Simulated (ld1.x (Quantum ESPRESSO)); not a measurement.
**F: a PAW potential and its near relatives**

One potential is built and tested. Then a few of its settings are changed, to learn what that costs or gains.

Program: ld1.x (Quantum ESPRESSO) 7.5. Reference atom: PBE, scalar-relativistic, spherical and spin-unpolarised. All values are calculated.

2 further runs of the same task are left out: 2 set aside as unsound or not needed.

### 1 The atom and the settings

Typed settings, in words:

| Property | Result |
| --- | --- |
| element | fluorine (F, Z = 9) |
| type | PAW |
| frozen core | [He] |
| valence charge | 7 |
| reference configuration | 2s2 2p5 |
| partial waves | 2s (bound): rcut 0.60, rcutus 0.92 bohr; 2s channel at 2.05 Ry: rcut 0.60, rcutus 0.92 bohr; 2p (bound): rcut 1.95, rcutus 2.05 bohr; 2p channel at 0.1 Ry: rcut 1.95, rcutus 2.05 bohr; 3d channel at 0.05 Ry: rcut 1.35, rcutus 1.80 bohr; 3d channel at 1.3 Ry: rcut 1.35, rcutus 1.80 bohr |
| local potential | all-electron potential smoothed inside 1.75 bohr (lloc = -2) |
| core correction | a·sin(br)/r model core inside 0.35 bohr |
| augmentation charge | PSQ, radius 0.50 bohr |

### 2 Generation of the first potential

F.in

```
 &input
   title='F', zed=9., rel=1, dft='PBE', iswitch=3,
   config='[He] 2s2 2p5 3d-2',
   nld=3, rlderiv=2.25, eminld=-4.0, emaxld=5.0, deld=0.02
 /
 &inputp
   pseudotype=3, lpaw=.true., tm=.true., lloc=-2, rcloc=1.75,
   nlcc=.true., rcore=0.35,
   which_augfun='PSQ', rmatch_augfun=0.50,
   file_pseudopw='F.UPF', file_wfcaegen='ae.wfc', file_wfcncgen='nc.wfc', file_beta='beta', file_chi='chi', file_wfcusgen='us.wfc'
 /
6
2S  1  0   2.00   0.00  0.60  0.92  0.0
2S  1  0   0.00   2.05  0.60  0.92  0.0
2P  2  1   5.00   0.00  1.95  2.05  0.0
2P  2  1   0.00   0.10  1.95  2.05  0.0
3D  3  2  -2.00   0.05  1.35  1.80  0.0
3D  3  2  -2.00   1.30  1.35  1.80  0.0
 &test
   configts(1)='2s2 2p5'
 /
```

Launch:

```bash
$ ld1.x < F.in > F.out
```

Output in F.out (without the banner and most projector matrices):

```text
     Program LD1 v.7.5
     --------------------------- All-electron run ----------------------------

     F
     scalar relativistic calculation

     atomic number is  9.00
     dft =PBE   lsd =0 sic =0 latt =0  beta=0.20 tr2=1.0E-14
     Exchange-correlation= PBE
                           (   1   4   3   4   0   0   0)
     mesh =1105 r(mesh) =  99.76081 a.u. xmin = -7.00 dx = 0.01250
     1 Ry =  13.60569312 eV, c = 137.03599908

     n l     nl                  e(Ry)          e(Ha)          e(eV)
     1 0     1S 1( 2.00)       -48.7570       -24.3785      -663.3734
     2 0     2S 1( 2.00)        -2.1976        -1.0988       -29.8996
     2 1     2P 1( 5.00)        -0.8167        -0.4083       -11.1117

     final scf error:  7.2E-15 reached in  26 iterations

     Etot =    -199.489330 Ry,     -99.744665 Ha,   -2714.190601 eV

     Ekin =     199.322998 Ry,      99.661499 Ha,    2711.927537 eV
     Encl =    -477.724055 Ry,    -238.862027 Ha,   -6499.766885 eV
     Eh   =      99.339620 Ry,      49.669810 Ha,    1351.584389 eV
     Exc  =     -20.427893 Ry,     -10.213946 Ha,    -277.935642 eV

     normalization and overlap integrals

     s(1S/1S) =  1.000000  <r> =   0.1763  <r2> =    0.0420  r(max) =   0.1139
     s(2S/2S) =  1.000000  <r> =   1.0034  <r2> =    1.2282  r(max) =   0.7617
     s(2P/2P) =  1.000000  <r> =   1.1050  <r2> =    1.6384  r(max) =   0.7066

     ------------------------ End of All-electron run ------------------------

     --------------------- Generating PAW atomic setup --------------------

      Generating local potential from pseudized AE potential:
      Matching radius rcloc =   1.7500
      Enforcing V''(0)=0 (lloc=-2)

      Local pseudo, rcloc= 1.738 Estimated cut-off energy=    10.58 Ry

      Computing core charge for nlcc:

       r > 0.35 : true rho core
       r < 0.35 : rho core = a sin(br)/r    a=   9.00  b=   7.49

      Integrated core pseudo-charge :   0.58
      Wfc-us  2S rcutus= 0.930  Estimated cut-off energy=    53.52 Ry
      Wfc-us  2S rcutus= 0.930  Estimated cut-off energy=    66.09 Ry
      Wfc-us  2P rcutus= 2.070  Estimated cut-off energy=    19.10 Ry
      Wfc-us  2P rcutus= 2.070  Estimated cut-off energy=    36.31 Ry
      Wfc-us  3D rcutus= 1.782  Estimated cut-off energy=    31.77 Ry
      Wfc-us  3D rcutus= 1.782  Estimated cut-off energy=    32.92 Ry

     Required augmentation: PSQ   radius:    0.500000

     Q pseudized with Bessel functions
     Expected ecutrho=    1474.1151 due to l1=  0   l2=  2

     Estimated PAW energy =  -59.076593 Ryd

     The PAW screened D coefficients
    -2.35066    -1.62248     0.00000     0.00000     0.00000     0.00000
    -1.62248    -1.26112     0.00000     0.00000     0.00000     0.00000
     0.00000     0.00000    -1.30409    -1.01840     0.00000     0.00000
     0.00000     0.00000    -1.01840    -2.09484     0.00000     0.00000
     0.00000     0.00000     0.00000     0.00000    -0.06193    -0.07188
     0.00000     0.00000     0.00000     0.00000    -0.07188    -0.08123

     The PAW descreened D coefficients (US)
    -2.54998    -1.79042     0.00000     0.00000     0.00000     0.00000
    -1.79042    -1.40363     0.00000     0.00000     0.00000     0.00000
     0.00000     0.00000    -0.03559    -0.64170     0.00000     0.00000
     0.00000     0.00000    -0.64170    -2.36464     0.00000     0.00000
     0.00000     0.00000     0.00000     0.00000    -0.06176    -0.06966
     0.00000     0.00000     0.00000     0.00000    -0.06966    -0.07634

     ------------------- End of pseudopotential generation -------------------

     [... the all-electron block is printed once more ...]


     Computing logarithmic derivative in   2.24576
     Computing logarithmic derivative in   2.24576
     Computing the partial wave expansion
     R is outside the sphere for l=    0 j= 0.00
     R is outside the sphere for l=    0 j= 0.00
     R is outside the sphere for l=    1 j= 0.00
     R is outside the sphere for l=    1 j= 0.00
     R is outside the sphere for l=    2 j= 0.00
     R is outside the sphere for l=    2 j= 0.00

     ---------------------- Testing the pseudopotential ----------------------

     F
     scalar relativistic calculation

     atomic number is  9.00   valence charge is  7.00
     dft = SLA  PW   PBX  PBC   lsd =0 sic =0 latt =0  beta=0.20 tr2=1.0E-14
     mesh =1105 r(mesh) =  99.76081 xmin = -7.00 dx = 0.01250

     n l     nl             e AE (Ry)        e PS (Ry)    De AE-PS (Ry)
     1 0     2S   1( 2.00)       -2.19758       -2.19758       -0.00000
     2 1     2P   1( 5.00)       -0.81670       -0.81670       -0.00000

     eps = 4.2E-18  iter =  4

     Etot =    -199.489330 Ry,     -99.744665 Ha,   -2714.190601 eV
     Etotps =   -59.076591 Ry,     -29.538295 Ha,    -803.777963 eV

     Ekin =      50.391822 Ry,      25.195911 Ha,     685.615666 eV
     Encl =    -131.495856 Ry,     -65.747928 Ha,   -1789.092261 eV
     Ehrt =      42.455338 Ry,      21.227669 Ha,     577.634295 eV
     Ecxc =     -20.427894 Ry,     -10.213947 Ha,    -277.935663 eV
     (Ecc =      -1.291736 Ry,      -0.645868 Ha,     -17.574960 eV)

     ---------------------- End of pseudopotential test ----------------------
```

Run time: 4.8 s. Hardware: 1 thread, shared host. (Generation and the later configuration tests together.)

All-electron and pseudo partial waves u(r) = r·R(r), from the program's wave files:

```csv
r (bohr),2p AE,2p PS
0.103,0.1453,0.0105
0.205,0.3853,0.0407
0.308,0.5982,0.0890
0.410,0.7504,0.1509
0.513,0.8467,0.2229
0.615,0.8943,0.2986
0.718,0.9059,0.3741
0.820,0.8922,0.4432
0.923,0.8616,0.5027
1.025,0.8211,0.5485
1.128,0.7744,0.5794
1.230,0.7255,0.5943
1.332,0.6761,0.5943
1.435,0.6270,0.5810
1.538,0.5796,0.5569
1.640,0.5349,0.5255
1.743,0.4924,0.4895
1.845,0.4529,0.4524
1.948,0.4157,0.4157
2.050,0.3816,0.3816
2.153,0.3498,0.3498
2.255,0.3206,0.3206
2.358,0.2936,0.2936
2.460,0.2689,0.2689
2.562,0.2463,0.2463
2.665,0.2253,0.2253
```

### 3 Transferability test

F.test.in

```
 &input
   title='F', zed=9., rel=1, dft='PBE', iswitch=2,
   config='[He] 2s2 2p5 3d-2'
 /
 &test
   file_pseudo='F.UPF', nconf=8,
   configts(1)='2s2 2p5',
   configts(2)='2s2 2p4',
   configts(3)='2s2 2p3',
   configts(4)='2s2 2p2',
   configts(5)='2s2 2p5.3',
   configts(6)='2s1 2p6',
   configts(7)='2s2 2p4.5',
   configts(8)='2s2 2p1'
 /
```

Launch:

```bash
$ ld1.x < F.test.in > F.test.out
```

F.test.out, the pseudopotential blocks, each with the warnings that came before it:

```text
     ---------------------- Testing the pseudopotential ----------------------

     F
     scalar relativistic calculation

     atomic number is  9.00   valence charge is  7.00
     dft =SLA  PW   PBX  PBC   lsd =0 sic =0 latt =0  beta=0.20 tr2=1.0E-14
     mesh =1105 r(mesh) =  99.76081 xmin = -7.00 dx = 0.01250

     n l     nl             e AE (Ry)        e PS (Ry)    De AE-PS (Ry)
     1 0     2S   1( 2.00)       -2.19758       -2.19758       -0.00000
     2 1     2P   1( 5.00)       -0.81670       -0.81670       -0.00000

     eps = 4.2E-18  iter =  4

     Etot =    -199.489330 Ry,     -99.744665 Ha,   -2714.190600 eV
     Etotps =   -59.076591 Ry,     -29.538295 Ha,    -803.777963 eV

     Ekin =      50.391822 Ry,      25.195911 Ha,     685.615666 eV
     Encl =    -131.495856 Ry,     -65.747928 Ha,   -1789.092261 eV
     Ehrt =      42.455338 Ry,      21.227669 Ha,     577.634295 eV
     Ecxc =     -20.427894 Ry,     -10.213947 Ha,    -277.935663 eV
     (Ecc =      -1.291736 Ry,      -0.645868 Ha,     -17.574960 eV)

     ---------------------- End of pseudopotential test ----------------------

     Warning: n=1, l=0 expected 0 nodes, found 1
     Warning: n=2, l=1 expected 0 nodes, found 1
     ---------------------- Testing the pseudopotential ----------------------

     F
     [...]
     n l     nl             e AE (Ry)        e PS (Ry)    De AE-PS (Ry)
     1 0     2S   1( 2.00)       -3.48292       -3.48753        0.00461
     2 1     2P   1( 4.00)       -2.08065       -2.08529        0.00464

     eps = 2.6E-15  iter = 11

     Etot =    -198.064175 Ry,     -99.032087 Ha,   -2694.800379 eV
     Etotps =   -57.649489 Ry,     -28.824744 Ha,    -784.361253 eV
     dEtot_ae =       1.425155 Ry
     dEtot_ps =       1.427102 Ry,   Delta E=      -0.001947 Ry

     [...]
     ---------------------- End of pseudopotential test ----------------------

     BEWARE! Errors in PS-KS equations
     ---------------------- Testing the pseudopotential ----------------------

     F
     [...]
     n l     nl             e AE (Ry)        e PS (Ry)    De AE-PS (Ry)
     1 0     2S   1( 2.00)       -4.99731       -6.32413        1.32682  !
     2 1     2P   1( 3.00)       -3.60167       -3.60167        0.00000

     eps = 2.7E-27  iter =  6

     Etot =    -195.242940 Ry,     -97.621470 Ha,   -2656.415526 eV
     Etotps =   -34.045966 Ry,     -17.022983 Ha,    -463.218959 eV
     dEtot_ae =       4.246390 Ry
     dEtot_ps =      25.030625 Ry,   Delta E=     -20.784235 Ry

     [...]
     ---------------------- End of pseudopotential test ----------------------

     ---------------------- Testing the pseudopotential ----------------------

     F
     [...]
     n l     nl             e AE (Ry)        e PS (Ry)    De AE-PS (Ry)
     1 0     2S   1( 2.00)       -6.70364       -6.72389        0.02025  !
     2 1     2P   1( 2.00)       -5.34782       -5.35767        0.00985  !

     eps = 8.1E-15  iter = 11

     Etot =    -190.786158 Ry,     -95.393079 Ha,   -2595.777923 eV
     Etotps =   -50.350738 Ry,     -25.175369 Ha,    -685.056683 eV
     dEtot_ae =       8.703171 Ry
     dEtot_ps =       8.725853 Ry,   Delta E=      -0.022682 Ry

     [...]
     ---------------------- End of pseudopotential test ----------------------

     ---------------------- Testing the pseudopotential ----------------------

     F
     [...]
     n l     nl             e AE (Ry)        e PS (Ry)    De AE-PS (Ry)
     1 0     2S   1( 2.00)       -1.86725       -1.86698       -0.00027
     2 1     2P   1( 5.30)       -0.49676       -0.49645       -0.00032

     eps = 9.9E-15  iter = 12

     Etot =    -199.685554 Ry,     -99.842777 Ha,   -2716.860368 eV
     Etotps =   -59.272777 Ry,     -29.636388 Ha,    -806.447214 eV
     dEtot_ae =      -0.196224 Ry
     dEtot_ps =      -0.196186 Ry,   Delta E=      -0.000038 Ry

     [...]
     ---------------------- End of pseudopotential test ----------------------

     ---------------------- Testing the pseudopotential ----------------------

     F
     [...]
     n l     nl             e AE (Ry)        e PS (Ry)    De AE-PS (Ry)
     1 0     2S   1( 1.00)       -2.23280       -2.23268       -0.00012
     2 1     2P   1( 6.00)       -0.84819       -0.84798       -0.00021

     eps = 4.8E-16  iter =  7

     Etot =    -198.106554 Ry,     -99.053277 Ha,   -2695.376983 eV
     Etotps =   -57.693773 Ry,     -28.846886 Ha,    -784.963764 eV
     dEtot_ae =       1.382775 Ry
     dEtot_ps =       1.382818 Ry,   Delta E=      -0.000043 Ry

     [...]
     ---------------------- End of pseudopotential test ----------------------

     ---------------------- Testing the pseudopotential ----------------------

     F
     [...]
     n l     nl             e AE (Ry)        e PS (Ry)    De AE-PS (Ry)
     1 0     2S   1( 2.00)       -2.80814       -2.80967        0.00153
     2 1     2P   1( 4.50)       -1.41356       -1.41517        0.00162

     eps = 5.9E-15  iter = 10

     Etot =    -198.934914 Ry,     -99.467457 Ha,   -2706.647396 eV
     Etotps =   -58.521791 Ry,     -29.260896 Ha,    -796.229536 eV
     dEtot_ae =       0.554415 Ry
     dEtot_ps =       0.554799 Ry,   Delta E=      -0.000384 Ry

     [...]
     ---------------------- End of pseudopotential test ----------------------

     BEWARE! Errors in PS-KS equations
     ---------------------- Testing the pseudopotential ----------------------

     F
     [...]
     n l     nl             e AE (Ry)        e PS (Ry)    De AE-PS (Ry)
     1 0     2S   1( 2.00)       -8.57765      -10.59451        2.01686  !
     2 1     2P   1( 1.00)       -7.29740       -9.31866        2.02126  !

     eps = 9.9E-17  iter = 18

     Etot =    -184.479831 Ry,     -92.239915 Ha,   -2509.975963 eV
     Etotps =   -45.048271 Ry,     -22.524135 Ha,    -612.912945 eV
     dEtot_ae =      15.009499 Ry
     dEtot_ps =      14.028320 Ry,   Delta E=       0.981179 Ry

     [...]
     ---------------------- End of pseudopotential test ----------------------
```

2 tests gave no usable energy difference (2s2 2p3; 2s2 2p1).

The tests as a table, with energies relative to 2s2 2p5. A star marks tests that logged a warning.

```tsv
valence configuration	charge	ΔE all-electron (eV)	error AE − PS (meV)
2s2 2p4 *	+1	19.390	-26
2s2 2p2	+3	118.413	-309
2s2 2p5.3	-0.3	-2.670	-0.5
2s1 2p6	0	18.814	-0.6
2s2 2p4.5	+0.5	7.543	-5.2
```

### 4 Does it scatter like the atom?

Taken from the files of the generation run. The phase is arctan(r·u′/u) with u = r·R, unwrapped, with energies in Ry. A pole is an energy at which the radial function vanishes at the test radius. The pseudo phase is shifted by a multiple of π to meet the all-electron one at the reference energy. Levels narrower than the energy grid can be missing from the poles. The last column is the largest difference on the grid between −1 and +1 Ry.

```tsv
channel	radius (bohr)	reference (Ry)	poles AE	poles PS	window around the reference with phases within 0.05 rad (Ry)	largest difference near zero (rad)
s	2.25	-2.20	-2.04	-2.04	the whole range	0.000
p	2.25	-0.82	-0.57	-0.57	the whole range	0.000
d	2.25	0.05	4.51	4.51	the whole range	0.000
```

Phases (rad) along the scan:

```csv
E (Ry),p AE,p PS,s AE,s PS
-4.00,1.344,1.345,1.320,1.320
-3.52,1.328,1.328,1.290,1.290
-3.04,1.307,1.307,1.236,1.236
-2.56,1.277,1.278,1.029,1.029
-2.08,1.232,1.232,-1.527,-1.527
-1.60,1.139,1.139,-1.764,-1.764
-1.12,0.717,0.717,-1.841,-1.841
-0.64,-1.500,-1.500,-1.909,-1.909
-0.16,-1.772,-1.772,-1.994,-1.994
0.32,-1.892,-1.892,-2.124,-2.124
0.80,-2.021,-2.021,-2.362,-2.362
1.28,-2.228,-2.226,-2.863,-2.863
1.76,-2.663,-2.653,-3.629,-3.629
2.24,-3.477,-3.451,-4.132,-4.132
2.72,-4.089,-4.067,-4.370,-4.370
3.20,-4.362,-4.345,-4.498,-4.498
3.68,-4.500,-4.485,-4.577,-4.577
4.16,-4.584,-4.569,-4.632,-4.632
4.64,-4.641,-4.625,-4.674,-4.674
```

### 5 Cutoff and ghost test in a Bessel basis

A separate test, outside the generator: the pseudo-atom's Hamiltonian at the reference potential is diagonalised in spherical Bessel functions j_l(qr) that vanish at 20 bohr, with q² up to the cutoff.

All-electron valence levels (Ry): 2s -2.1976, 2p -0.8167. The lowest levels of each channel (Ry) by cutoff; the last column sums, over occupied levels, occupation times the distance from the level at 400 Ry. A positive value at high cutoff is not a bound level.

```csv
cutoff (Ry),s #1,p #1,d #1,f #1,Σ f·Δε (mRy)
8,-1.9024,-0.7694,0.0806,0.1213,827.0
12,-2.0741,-0.8085,0.0806,0.1213,288.1
18,-2.1624,-0.8163,0.0806,0.1213,72.6
25,-2.1855,-0.8165,0.0806,0.1213,25.1
35,-2.1948,-0.8167,0.0806,0.1213,5.7
45,-2.1966,-0.8167,0.0806,0.1213,2.1
55,-2.1972,-0.8167,0.0806,0.1213,0.8
70,-2.1975,-0.8167,0.0806,0.1213,0.2
400,-2.1976,-0.8167,0.0806,0.1213,0.0
```

The sum stays within 10 mRy from 35 Ry and within 1 mRy from 55 Ry. The sum leaves out empty levels, which can need more. Ghost test: no level below the all-electron spectrum of its channel (s, p, d, f tested).

[end of part 1 of 2]
